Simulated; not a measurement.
# InH2N: the cost of one run

Computed with an electronic-structure code (DFT PBE+D3(BJ), scalar-relativistic, plane waves, PAW, unless a step's input says otherwise).

### Step 1. Starting point

It takes space group P3m1 (No. 156, trigonal). Conventional cell: a = 3.478 Å, b = 3.478 Å, c = 20.460 Å, α = 90.00°, β = 90.00°, γ = 120.00°. In (site symmetry 3m) is surrounded by 1 H at 1.73 Å and 3 N at 2.13 Å. N (site symmetry 3m) has 1 H at 1.02 Å as nearest neighbours. H (site symmetry 3m) has 1 In at 1.73 Å as nearest neighbours. Around H (site symmetry 3m) lie 1 N at 1.02 Å.

Coordinates:

```cif
data_structure
_symmetry_space_group_name_H-M 'P3m1'
_symmetry_Int_Tables_number 156
_cell_length_a 3.4783
_cell_length_b 3.4783
_cell_length_c 20.4600
_cell_angle_alpha 90.000
_cell_angle_beta 90.000
_cell_angle_gamma 120.000
_cell_volume 214.37
loop_
_atom_site_label
_atom_site_type_symbol
_atom_site_symmetry_multiplicity
_atom_site_Wyckoff_symbol
_atom_site_fract_x
_atom_site_fract_y
_atom_site_fract_z
_atom_site_occupancy
In1 In 1 b 0.33333 0.66667 0.50000 1
N1 N 1 c 0.66667 0.33333 0.46530 1
H1 H 1 b 0.33333 0.66667 0.58456 1
H2 H 1 c 0.66667 0.33333 0.41544 1
```

Free-standing sheet.

### Step 2. Relaxing the sheet and its cell in the plane

Contents of input.yaml:

```yaml
crystal:
  lattice:
    - [3.47829, 0.0, 0.0]
    - [-1.739145, 3.0122875, 0.0]
    - [0.0, 0.0, 20.460000092]
  atoms:
    - { symbol: In, position: [0.33333333, 0.66666667, 0.5] }
    - { symbol: "N", position: [0.66666667, 0.33333333, 0.4652981418] }
    - { symbol: H, position: [0.33333333, 0.66666667, 0.5845552316] }
    - { symbol: H, position: [0.66666667, 0.33333333, 0.4154447684] }
basis:
  ecutwfc: 420
  fft_grid_basis: typed
kpoints:
  mp_grid: { grid: [12, 12, 1] }
hamiltonian:
  xc: pbe
  dispersion: d3bj
scf:
  occupations: { method: gaussian, width: 0.05 }
output:
  forces: true
  eigenvalues: true
  stress: true
efield:
  axis: 3
  dipole_correction: true
  ramp_width: 0.04
relax:
  adjacent_minimum: "off"
  f_tol: 0.02
  max_steps: 60
  cell: { fix: [c, alpha, beta], stress_tol: 0.05 }
```

Started as:

```console
$ dft run input.yaml --threads 1 --pin off --max-ram 2211MiB --backend cpu --events-out ev --progress --plain --runs-dir out
```

Q: Estimate wall time and peak memory on 1 thread of Intel Xeon Platinum 8488C (Sapphire Rapids), shared host.

About 47 s, with a peak of 0.52 GiB.
